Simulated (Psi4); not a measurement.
# BHLYP/cc-pVDZ run of AlNH3OF (SMILES [NH2][Al]([OH])[F])

Aim: the vertical ionisation energy of AlNH3OF at BHLYP/cc-pVDZ, from 2 runs. 

The results are computed with Psi4 1.11.

## (1) The structure to begin with

The species is AlNH3OF (7 atoms), meant as a singlet with charge 0. As SMILES, `[NH2][Al]([OH])[F]`. The coordinates come from a PBE0-D4/def2-TZVP relaxation. This is one conformer, not always the lowest.

Bond lengths: N1–Al2 1.755 Å, Al2–O3 1.685 Å, Al2–F4 1.644 Å, N1–H5 1.006 Å, N1–H6 1.006 Å, O3–H7 0.954 Å. Angles: N1–Al2–O3 124.9°, N1–Al2–F4 118.1°, O3–Al2–F4 117.0°, Al2–N1–H5 123.7°, Al2–N1–H6 125.7°, Al2–O3–H7 124.9°, H5–N1–H6 110.6°.

## (2) Energy and gradient at BHLYP/cc-pVDZ

File job.dat:

```
memory 2.2 GB

molecule system {
  0 1
  N     -0.569800     0.926800    -0.530800
  Al    -0.133300    -0.630000     0.151800
  O      1.368400    -1.004200     0.819000
  F     -1.265600    -1.822100     0.146500
  H     -1.473200     1.130200    -0.925100
  H      0.029600     1.732300    -0.586700
  H      2.105200    -0.401000     0.879500
  symmetry c1
}

set globals {
  basis cc-pVDZ
  puream true
  e_convergence 1e-09
  d_convergence 1e-08
  scf_type pk
  dft_radial_points 99
  dft_spherical_points 590
}

E, wfn = gradient("bhhlyp", return_wfn=True)
oeprop(wfn, "WIBERG_LOWDIN_INDICES", "MAYER_INDICES", "QUADRUPOLE")
```

Started as:

```sh
$ psi4 -n 1 job.dat job.out
```

job.out:

```text
Psi4 1.11 release

gradient() will perform analytic gradient computation.

   => Loading Basis Set <=

    Name: CC-PVDZ
    Role: ORBITAL
    Keyword: BASIS

         ---------------------------------------------------------
                                   SCF
                              RKS Reference
                        1 Threads,   2098 MiB Core
         ---------------------------------------------------------

  ==> Geometry <==

    Molecular point group: c1
    Full point group: C1

    Geometry (in Angstrom), charge = 0, multiplicity = 1:

       Center              X                  Y                   Z               Mass
    ------------   -----------------  -----------------  -----------------  -----------------
         N           -0.404413682865     1.587783717445    -0.681541865589    14.003074004430
         AL           0.032086317135     0.030983717445     0.001058134411    26.981538530000
         O            1.533786317135    -0.343216282555     0.668258134411    15.994914619570
         F           -1.100213682865    -1.161116282555    -0.004241865589    18.998403162730
         H           -1.307813682865     1.791183717445    -1.075841865589     1.007825032230
         H            0.194986317135     2.393283717445    -0.737441865589     1.007825032230
         H            2.270586317135     0.259983717445     0.728758134411     1.007825032230

  Running in c1 symmetry.

  Rotational constants: A =      0.22055  B =      0.20745  C =      0.10690 [cm^-1]
  Rotational constants: A =   6611.77725  B =   6219.08891  C =   3204.71204 [MHz]
  Nuclear repulsion =  160.681135521526329

  Charge       = 0
  Multiplicity = 1
  Electrons    = 40
  Nalpha       = 20
  Nbeta        = 20

  ==> Algorithm <==

  SCF Algorithm Type is PK.
  DIIS enabled.
  MOM disabled.
  Fractional occupation disabled.
  Guess Type is SAD.
  Energy threshold   = 1.00e-09
  Density threshold  = 1.00e-08
  Integral threshold = 1.00e-12

  ==> Primary Basis <==

  Basis Set: CC-PVDZ
    Blend: CC-PVDZ
    Number of shells: 35
    Number of basis functions: 75
    Number of Cartesian functions: 79
    Spherical Harmonics?: true
    Max angular momentum: 2

  ==> DFT Potential <==

   => LibXC <=

    Version 7.1.2

   => Composite Functional: BHANDHLYP <=

    BHandHLYP Hyb-GGA Exchange-Correlation Functional

    Defined through Gaussian implementation.

    Deriv               =              1
    GGA                 =           TRUE
    Meta                =          FALSE

    Exchange Hybrid     =           TRUE
    MP2 Hybrid          =          FALSE

   => Exchange Functionals <=

    0.5000         Becke 88

   => Exact (HF) Exchange <=

    0.5000               HF

   => Correlation Functionals <=

    1.0000   Lee, Yang & Parr

   => LibXC Density Thresholds  <==

    XC_HYB_GGA_XC_BHANDHLYP:  1.00E-15

   => Molecular Quadrature <=

    Radial Scheme          =       TREUTLER
    Pruning Scheme         =           NONE
    Nuclear Scheme         =       TREUTLER

    Blocking Scheme        =         OCTREE
    BS radius alpha        =              1
    Pruning alpha          =              1
    Radial Points          =             99
    Spherical Points       =            590
    Total Points           =         391248
    Total Blocks           =           2827
    Max Points             =            256
    Max Functions          =             75
    Weights Tolerance      =       1.00E-15

  ==> Integral Setup <==

  Using in-core PK algorithm.
   Calculation information:
      Number of atoms:                   7
      Number of AO shells:              35
      Number of primitives:            131
      Number of atomic orbitals:        79
      Number of basis functions:        75

      Integral cutoff                 1.00e-12
      Number of threads:                 1

  Performing in-core PK
  Using 8125350 doubles for integral storage.
  We computed 188762 shell quartets total.
  Whereas there are 198765 unique shell quartets.

  ==> DiskJK: Disk-Based J/K Matrices <==

    J tasked:                  Yes
    K tasked:                  Yes
    wK tasked:                  No
    Memory [MiB]:              910
    Schwarz Cutoff:          1E-12

  Cached 100.0% of DFT collocation blocks in 0.648 [GiB].

  Minimum eigenvalue in the overlap matrix is 1.5518661231E-02.
  Reciprocal condition number of the overlap matrix is 3.4325959791E-03.
    Using symmetric orthogonalization.

  ==> Pre-Iterations <==

  SCF Guess: Superposition of Atomic Densities via on-the-fly atomic UHF (no occupation information).

   -------------------------
    Irrep   Nso     Nmo
   -------------------------
     A         75      75
   -------------------------
    Total      75      75
   -------------------------

  ==> Iterations <==

                        Total Energy        Delta E     RMS |[F,P]|

   @RKS iter SAD:  -473.01224269981066   -4.73012e+02   0.00000e+00
   @RKS iter   1:  -473.74904925638094   -7.36807e-01   1.28628e-02 DIIS/ADIIS
   @RKS iter   2:  -473.66990642368017    7.91428e-02   1.41786e-02 DIIS/ADIIS
   @RKS iter   3:  -474.11485989013340   -4.44953e-01   5.69346e-04 DIIS/ADIIS
   @RKS iter   4:  -474.11538276110753   -5.22871e-04   3.61863e-04 DIIS/ADIIS
   @RKS iter   5:  -474.11565397523140   -2.71214e-04   8.02167e-05 DIIS
   @RKS iter   6:  -474.11566956940089   -1.55942e-05   9.06706e-06 DIIS
   @RKS iter   7:  -474.11566981167289   -2.42272e-07   1.51514e-06 DIIS
   @RKS iter   8:  -474.11566981559656   -3.92367e-09   9.66446e-07 DIIS
   @RKS iter   9:  -474.11566981761217   -2.01561e-09   7.32810e-08 DIIS
   @RKS iter  10:  -474.11566981764349   -3.13207e-11   1.26927e-08 DIIS
   @RKS iter  11:  -474.11566981764616   -2.67164e-12   2.02833e-09 DIIS
  Energy and wave function converged.

  ==> Post-Iterations <==

   Electrons on quadrature grid:
      Ntotal   =   40.0000005212 ; deviation = 5.212e-07

    Orbital Energies [Eh]
    ---------------------

    Doubly Occupied:

       1A    -57.010792     2A    -25.265127     3A    -19.673888
       4A    -14.782999     5A     -4.455226     6A     -2.920301
       7A     -2.918772     8A     -2.917176     9A     -1.290418
      10A     -1.109331    11A     -0.947146    12A     -0.588346
      13A     -0.554217    14A     -0.526856    15A     -0.490811
      16A     -0.481357    17A     -0.466012    18A     -0.409830
      19A     -0.398292    20A     -0.326060

    Virtual:

      21A      0.024952    22A      0.066391    23A      0.102951
      24A      0.111571    25A      0.166389    26A      0.168606
      27A      0.191007    28A      0.268355    29A      0.305522
      30A      0.359275    31A      0.384172    32A      0.405763
      33A      0.427627    34A      0.515062    35A      0.639550
      36A      0.655332    37A      0.711772    38A      0.788115
      39A      0.838596    40A      0.889588    41A      0.991137
      42A      1.064821    43A      1.113713    44A      1.210533
      45A      1.244351    46A      1.332218    47A      1.339616
      48A      1.411910    49A      1.450613    50A      1.468426
      51A      1.522588    52A      1.591264    53A      1.596557
      54A      1.769346    55A      1.883013    56A      2.054978
      57A      2.119650    58A      2.180129    59A      2.236906
      60A      2.266899    61A      2.359111    62A      2.491018
      63A      2.531423    64A      2.781257    65A      2.880552
      66A      2.907724    67A      3.058267    68A      3.063186
      69A      3.119169    70A      3.759144    71A      3.774669
      72A      3.779105    73A      3.794338    74A      3.854930
      75A      3.868072

    Final Occupation by Irrep:
              A
    DOCC [    20 ]
    NA   [    20 ]
    NB   [    20 ]

  @RKS Final Energy:  -474.11566981764616

   => Energetics <=

    Nuclear Repulsion Energy =            160.6811355215263291
    One-Electron Energy =                -977.4944790284422425
    Two-Electron Energy =                 366.4157430612611961
    DFT Exchange-Correlation Energy =     -23.7180693719915006
    Empirical Dispersion Energy =           0.0000000000000000
    VV10 Nonlocal Energy =                  0.0000000000000000
    Total Energy =                       -474.1156698176461646

Computation Completed

Properties will be evaluated at   0.000000,   0.000000,   0.000000 [a0]

Properties computed using the SCF density matrix

 Multipole Moments:

 ------------------------------------------------------------------------------------
     Multipole            Electronic (a.u.)      Nuclear  (a.u.)        Total (a.u.)
 ------------------------------------------------------------------------------------

 L = 1.  Multiply by 2.5417464519 to convert [e a0] to [Debye]
 Dipole X            :         -1.6144822            2.1020419            0.4875597
 Dipole Y            :         -3.8888473            5.2268855            1.3380382
 Dipole Z            :          0.7314009           -1.0084989           -0.2770979
 Magnitude           :                                                    1.4508080

 ------------------------------------------------------------------------------------

	total time  =         19 seconds =       0.32 minutes

         ------------------------------------------------------------
                                   SCF GRAD
         ------------------------------------------------------------

  ==> Geometry <==

    Molecular point group: c1
    Full point group: C1

    Geometry (in Angstrom), charge = 0, multiplicity = 1:

       Center              X                  Y                   Z               Mass
    ------------   -----------------  -----------------  -----------------  -----------------
         N           -0.404413682865     1.587783717445    -0.681541865589    14.003074004430
         AL           0.032086317135     0.030983717445     0.001058134411    26.981538530000
         O            1.533786317135    -0.343216282555     0.668258134411    15.994914619570
         F           -1.100213682865    -1.161116282555    -0.004241865589    18.998403162730
         H           -1.307813682865     1.791183717445    -1.075841865589     1.007825032230
         H            0.194986317135     2.393283717445    -0.737441865589     1.007825032230
         H            2.270586317135     0.259983717445     0.728758134411     1.007825032230

  Nuclear repulsion =  160.681135521526329

  ==> Basis Set <==

  Basis Set: CC-PVDZ
    Blend: CC-PVDZ
    Number of shells: 35
    Number of basis functions: 75
    Number of Cartesian functions: 79
    Spherical Harmonics?: true
    Max angular momentum: 2

  ==> DirectJKGrad: Integral-Direct SCF Gradients <==

    Gradient:                    1
    J tasked:                  Yes
    K tasked:                  Yes
    wK tasked:                  No
    Integrals threads:           1
    Schwarz Cutoff:          1E-12

  ==> DFT Potential <==

   => LibXC <=

    Version 7.1.2

   => Composite Functional: BHANDHLYP <=

    BHandHLYP Hyb-GGA Exchange-Correlation Functional

    Defined through Gaussian implementation.

    Deriv               =              1
    GGA                 =           TRUE
    Meta                =          FALSE

    Exchange Hybrid     =           TRUE
    MP2 Hybrid          =          FALSE

   => Exchange Functionals <=

    0.5000         Becke 88

   => Exact (HF) Exchange <=

    0.5000               HF

   => Correlation Functionals <=

    1.0000   Lee, Yang & Parr

   => LibXC Density Thresholds  <==

    XC_HYB_GGA_XC_BHANDHLYP:  1.00E-15

   => Molecular Quadrature <=

    Radial Scheme          =       TREUTLER
    Pruning Scheme         =           NONE
    Nuclear Scheme         =       TREUTLER

    Blocking Scheme        =         OCTREE
    BS radius alpha        =              1
    Pruning alpha          =              1
    Radial Points          =             99
    Spherical Points       =            590
    Total Points           =         391248
    Total Blocks           =           2827
    Max Points             =            256
    Max Functions          =             75
    Weights Tolerance      =       1.00E-15

  -Total Gradient:
     Atom            X                  Y                   Z
    ------   -----------------  -----------------  -----------------
       1        0.000861842425    -0.002220068698     0.001065566229
       2       -0.003493655988    -0.012814273876     0.003060799976
       3       -0.012733134545    -0.000141698721    -0.004522950603
       4        0.012993550322     0.013494956945     0.000123356135
       5        0.000089490552    -0.000411627379     0.000169464089
       6        0.000170833318    -0.000455412156     0.000214850226
       7        0.002092891133     0.002536322013    -0.000113614155

	total time  =         16 seconds =       0.27 minutes

Properties will be evaluated at   0.000000,   0.000000,   0.000000 [a0]
OEProp: No title given, name of density matrix used for the following properties is 'SCF density'

 Multipole Moments:

 ------------------------------------------------------------------------------------
     Multipole            Electronic (a.u.)      Nuclear  (a.u.)        Total (a.u.)
 ------------------------------------------------------------------------------------

 L = 1.  Multiply by 2.5417464519 to convert [e a0] to [Debye]
 Dipole X            :         -1.6144822            2.1020419            0.4875597
 Dipole Y            :         -3.8888473            5.2268855            1.3380382
 Dipole Z            :          0.7314009           -1.0084989           -0.2770979
 Magnitude           :                                                    1.4508080

 L = 2.  Multiply by 1.3450342976 to convert [e a0^2] to [Debye ang]
 Quadrupole XX       :       -154.5195110          134.9020823          -19.6174287
 Quadrupole XY       :         -5.1636237            5.4224224            0.2587988
 Quadrupole XZ       :        -46.6389074           46.7433007            0.1043934
 Quadrupole YY       :       -162.6962420          141.9131019          -20.7831401
 Quadrupole YZ       :         46.2538555          -45.9509017            0.3029538
 Quadrupole ZZ       :        -52.5665142           32.3415908          -20.2249234
 Traceless XX        :        -31.2587553           31.8498239            0.5910687
 Traceless YY        :        -39.4354863           38.8608436           -0.5746427
 Traceless ZZ        :         70.6942415          -70.7106675           -0.0164260

 ------------------------------------------------------------------------------------

  Mayer Bond Indices:

  Irrep: 1 Size: 7 x 7

                 1                   2                   3                   4                   5

    1     0.00000000000000     1.23419429370408     0.01542584477537     0.00892821236651     0.96689179399436
    2     1.23419429370408     0.00000000000000     1.13237199174286     0.98714646578633     0.03023903630303
    3     0.01542584477537     1.13237199174286     0.00000000000000     0.00751061374946     0.00015266672070
    4     0.00892821236651     0.98714646578633     0.00751061374946     0.00000000000000     0.00059742695602
    5     0.96689179399436     0.03023903630303     0.00015266672070     0.00059742695602     0.00000000000000
    6     0.97172398239019     0.03003752162436     0.00000335785650     0.00024362116264     0.00797007253719
    7     0.00066287952561     0.04179958424747     0.97883834724920    -0.00056293650724     0.00005686788285

                 6                   7

    1     0.97172398239019     0.00066287952561
    2     0.03003752162436     0.04179958424747
    3     0.00000335785650     0.97883834724920
    4     0.00024362116264    -0.00056293650724
    5     0.00797007253719     0.00005686788285
    6     0.00000000000000     0.00009192354592
    7     0.00009192354592     0.00000000000000

  Atomic Valences:

 #  #
 Irrep: 1
      1:    3.197827006756110
      2:    3.455788893408134
      3:    2.134302822094085
      4:    1.003863403513709
      5:    1.005907864394137
      6:    1.010070479116794
      7:    1.020886665943795

  Wiberg Bond Indices using Orthogonal Lowdin Orbitals:

  Irrep: 1 Size: 7 x 7

                 1                   2                   3                   4                   5

    1     0.00000000000000     1.44659357948944     0.02242330671561     0.01780177209944     1.03705023556487
    2     1.44659357948944     0.00000000000000     1.50121999572146     1.44747542825091     0.09015563550115
    3     0.02242330671561     1.50121999572146     0.00000000000000     0.01502684654985     0.00352150766043
    4     0.01780177209944     1.44747542825091     0.01502684654985     0.00000000000000     0.00226221500037
    5     1.03705023556487     0.09015563550115     0.00352150766043     0.00226221500037     0.00000000000000
    6     1.04250912227426     0.08814625884751     0.00229018461221     0.00317291476811     0.04975055241605
    7     0.00296348478697     0.09463878364374     1.15567736426330     0.00294973384722     0.00020712211579

                 6                   7

    1     1.04250912227426     0.00296348478697
    2     0.08814625884751     0.09463878364374
    3     0.00229018461221     1.15567736426330
    4     0.00317291476811     0.00294973384722
    5     0.04975055241605     0.00020712211579
    6     0.00000000000000     0.00014188857874
    7     0.00014188857874     0.00000000000000

  Atomic Valences:

 #  #
 Irrep: 1
      1:    3.569341500930598
      2:    4.668229681454223
      3:    2.700159205522854
      4:    1.488688910515900
      5:    1.182947268258661
      6:    1.186010921496881
      7:    1.256578377235758

    Psi4 run time: 0:00:35.60
```

Wall time 38 s (1 thread of AMD EPYC 7R43 (Zen 3), shared host); peak memory 1 GiB.

[end of part 1 of 2]
